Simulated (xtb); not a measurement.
# C3H5AlO (SMILES C[C]1=[C](O)[AlH]1) at GFN2-xTB

Aim: a geometry optimisation of C3H5AlO. 

The results are computed with xtb 6.7.1.

3 further runs of the same task are left out: 3 set aside as unsound or not needed.

**1. The structure to begin with**

C3H5AlO: 10 atoms, total charge 0, spin state singlet. SMILES: `C[C]1=[C](O)[AlH]1`. Geometry: a rough force-field guess. This is one conformer, not always the lowest. The run starts from this shape.

Bond lengths: C1–C2 1.472 Å, C2–C3 1.411 Å, C3–O4 1.407 Å, C2–Al5 1.816 Å, C3–Al5 1.826 Å, C1–H6 1.131 Å, C1–H7 1.061 Å, C1–H8 1.156 Å, O4–H9 1.076 Å, Al5–H10 1.581 Å. Some angles: C1–C2–C3 146.7°, C1–C2–Al5 145.4°, C3–C2–Al5 67.6°, C2–C3–O4 151.3°, C2–C3–Al5 66.8°, O4–C3–Al5 141.5°, C2–Al5–C3 45.6°, C2–C1–H6 108.3°, C2–C1–H7 112.3°, C2–C1–H8 105.8°.

**2. A structure relaxation at GFN2-xTB**

File coord:

```
$coord
     -1.866860438518     -1.697352005139     -1.673919401194  c
     -0.058770482476      0.041385002129     -0.473565366831  c
      1.064104780777      0.868140181653      1.799208243256  c
      1.386681030250      0.708458324122      4.432730570535  o
      2.451919646702      2.319071900141     -1.008168887488  al
     -3.547960798985     -1.917883043883     -0.372842964389  h
     -1.019507244236     -3.439490519431     -2.191137441504  h
     -2.609900750721     -0.655168047408     -3.445348670418  h
      0.062927879950     -0.447109201086      5.455072403957  h
      4.294402618212      4.123382403933     -2.516548280164  h
$end
```

Launch:

```sh
$ xtb -o --json -P 1 -- coord > xtb.out
```

Log:

```text
* xtb version 6.7.1
[...]
          :  # basis functions                  31          :
[...]
          :  # electrons                        26          :
[...]
          :  Hamiltonian                  GFN2-xTB          :
[...]
          :  net charge                          0          :
          :  unpaired electrons                  0          :
[...]
   *** convergence criteria satisfied after 14 iterations ***
[...]
   *** GEOMETRY OPTIMIZATION CONVERGED AFTER 26 ITERATIONS ***
[...]
   *** convergence criteria satisfied after 3 iterations ***
[...]
         ::                     SUMMARY                     ::
         :::::::::::::::::::::::::::::::::::::::::::::::::::::
         :: total energy             -13.983053925461 Eh    ::
         :: gradient norm              0.000591033413 Eh/a0 ::
         :: HOMO-LUMO gap              2.161966532808 eV    ::
         ::.................................................::
         :: SCC energy               -14.139657516501 Eh    ::
         :: -> isotropic ES            0.041914461497 Eh    ::
         :: -> anisotropic ES          0.007688131336 Eh    ::
         :: -> anisotropic XC         -0.005770772192 Eh    ::
         :: -> dispersion             -0.005033900363 Eh    ::
         :: repulsion energy           0.156603591040 Eh    ::
         :: add. restraining           0.000000000000 Eh    ::
         :: total charge              -0.000000000000 e     ::
         :::::::::::::::::::::::::::::::::::::::::::::::::::::
[...]
        13        2.0000           -0.3494318              -9.5085 (HOMO)
        14                         -0.2699810              -7.3466 (LUMO)
[...]
     #   Z          covCN         q      C6AA      α(0)
     1   6 c        3.750    -0.091    22.300     6.735
     2   6 c        2.800    -0.147    31.768     9.233
     3   6 c        2.676     0.008    27.828     8.632
     4   8 o        1.658    -0.383    20.528     6.116
     5  13 al       2.561     0.293    96.312    20.094
     6   1 h        0.924     0.025     2.665     2.553
     7   1 h        0.924     0.028     2.614     2.528
     8   1 h        0.925     0.028     2.622     2.532
     9   1 h        0.805     0.293     0.742     1.353
    10   1 h        0.877    -0.053     4.174     3.199
[...]
     #   Z sym  total        # sym  WBO       # sym  WBO       # sym  WBO
 ---------------------------------------------------------------------------
     1   6 c    3.996 --     2 c    1.012     8 h    0.980     6 h    0.972
                             7 h    0.971
     2   6 c    3.903 --     3 c    1.561     5 al   1.149     1 c    1.012
                             4 o    0.122
     3   6 c    3.792 --     2 c    1.561     4 o    1.105     5 al   1.028
     4   8 o    2.177 --     3 c    1.105     9 h    0.879     2 c    0.122
     5  13 al   3.210 --     2 c    1.149     3 c    1.028    10 h    0.901
     6   1 h    0.998 --     1 c    0.972
     7   1 h    0.999 --     1 c    0.971
     8   1 h    0.999 --     1 c    0.980
     9   1 h    0.912 --     4 o    0.879
    10   1 h    0.994 --     5 al   0.901
 ---------------------------------------------------------------------------
[...]
molecular dipole:
                 x           y           z       tot (Debye)
 q only:        0.098       0.137      -0.503
   full:       -0.154      -0.089      -0.519       1.394
molecular quadrupole (traceless):
[...]
          | TOTAL ENERGY              -13.983053925461 Eh   |
          | GRADIENT NORM               0.000591033413 Eh/α |
          | HOMO-LUMO GAP               2.161966532808 eV   |
           -------------------------------------------------
[...]
```

Standard error:

```text
normal termination of xtb
```

Wall time 0.34 s (1 thread of Intel Xeon Platinum 8175M at 2.50GHz (Skylake/Cascade Lake), shared host).

The path in brief:

| step | energy from the first frame kept (eV) |
| --- | --- |
| 0 | 0.0000 |
| 2 | -1.0623 |
| 4 | -1.3614 |
| 6 | -1.4607 |
| 8 | -1.4858 |
| 10 | -1.4895 |
| 12 | -1.4902 |
| 14 | -1.4909 |
| 16 | -1.4916 |
| 18 | -1.4928 |
| 20 | -1.4940 |
| 22 | -1.4946 |
| 24 | -1.4950 |
| 25 | -1.4952 |

After the run. Bond lengths: C1–C2 1.506 Å, C2–C3 1.405 Å, C3–O4 1.352 Å, C2–Al5 1.929 Å, C3–Al5 1.945 Å, C1–H6 1.093 Å, C1–H7 1.093 Å, C1–H8 1.088 Å, O4–H9 0.967 Å, Al5–H10 1.567 Å. Some angles: C1–C2–C3 126.6°, C1–C2–Al5 164.1°, C3–C2–Al5 69.3°, C2–C3–O4 126.3°, C2–C3–Al5 68.1°, O4–C3–Al5 165.6°, C2–Al5–C3 42.5°, C2–C1–H6 111.3°, C2–C1–H7 110.8°, C2–C1–H8 110.4°.

**3. Results**

At GFN2-xTB:

```
                      quantity          value
       total energy at the end   -13.98305 Eh
                 dipole moment         1.39 D
                   HOMO energy       -9.51 eV
                   LUMO energy       -7.35 eV
                 HOMO–LUMO gap        2.16 eV
             dispersion energy  -13.22 kJ/mol
mean polarisability (D4 model)     63.0 bohr³
```

At the final geometry: Bond lengths: C1–C2 1.506 Å, C2–C3 1.405 Å, C3–O4 1.352 Å, C2–Al5 1.929 Å, C3–Al5 1.945 Å, C1–H6 1.093 Å, C1–H7 1.093 Å, C1–H8 1.088 Å, O4–H9 0.967 Å, Al5–H10 1.567 Å. Some angles: C1–C2–C3 126.6°, C1–C2–Al5 164.1°, C3–C2–Al5 69.3°, C2–C3–O4 126.3°, C2–C3–Al5 68.1°, O4–C3–Al5 165.6°, C2–Al5–C3 42.5°, C2–C1–H6 111.3°, C2–C1–H7 110.8°, C2–C1–H8 110.4°. The optimisation took 26 steps and changed the energy by -1.495 eV. Mulliken charges run from -0.38 on O4 to +0.29 on H9.
